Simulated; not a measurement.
## H7OPSi2, SMILES OP[SiH2][SiH3]: vertical spin-state energies, step by step

With the program through its Python package.

Notebook, run cell by cell (the value of a cell's last expression is shown):

```python
import dft as az
```

```python
BASIS_SET = "aug-cc-pVDZ"
XC = "r2scan"

geometry_ang = [
    ("O", [1.4394, 2.0122, -1.4659]),
    ("P", [-0.0458, 1.4554, -1.0135]),
    ("Si", [0.5736, -0.4831, -0.1041]),
    ("Si", [-1.1054, -1.4685, 0.969]),
    ("H", [1.287, 2.8779, -2.0155]),
    ("H", [-0.2023, 2.1937, 0.1957]),
    ("H", [1.7235, -0.1973, 0.8872]),
    ("H", [1.1725, -1.3489, -1.1753]),
    ("H", [-2.2744, -1.7523, 0.0533]),
    ("H", [-1.7197, -0.5852, 2.0573]),
    ("H", [-0.783, -2.7608, 1.6322]),
]
mol = az.Crystal.molecule()
for symbol, xyz in geometry_ang:
    mol = mol.atom(symbol, xyz)
```

```python
job = mol.calculation().basis(gaussian=BASIS_SET).functional(XC)
found = {}
for unpaired in [0, 2]:
    report = job.spin("collinear", total=unpaired).run(threads=1, backend="cpu").report
    s = unpaired / 2
    found[unpaired] = report["free_energy_ev"]
    print(f"2S+1 = {unpaired + 1}: E = {found[unpaired]:.5f} eV, <S^2> = {abs(report['mean_field']['state']['spin_squared']):.3f} (pure state {s * (s + 1):.2f})")
lowest = min(found, key=found.get)
for unpaired, e in found.items():
    print(f"multiplicity {unpaired + 1}: {23.060548 * (e - found[lowest]):.1f} kcal/mol above the lowest")
```

    2S+1 = 1: E = -27201.63824 eV, <S^2> = 0.000 (pure state 0.00)
    2S+1 = 3: E = -27198.03458 eV, <S^2> = 2.008 (pure state 2.00)
    multiplicity 1: 0.0 kcal/mol above the lowest
    multiplicity 3: 83.1 kcal/mol above the lowest

In order: multiplicity 1 (+0.00 eV) and multiplicity 3 (+3.60 eV), all at the one geometry.

Total energies depend on the basis set; only differences at equal settings carry meaning. The geometry is a force-field or estimated start, not a minimum of this method, and the basis set is short of its limit. All parts are taken at fixed geometry, without zero-point energy. Finished in 78 s on 1 thread of Arm Neoverse V1 (shared host), peak memory 0.45 GiB.

(Lines on the test bed's own set-up are left out of the output.)
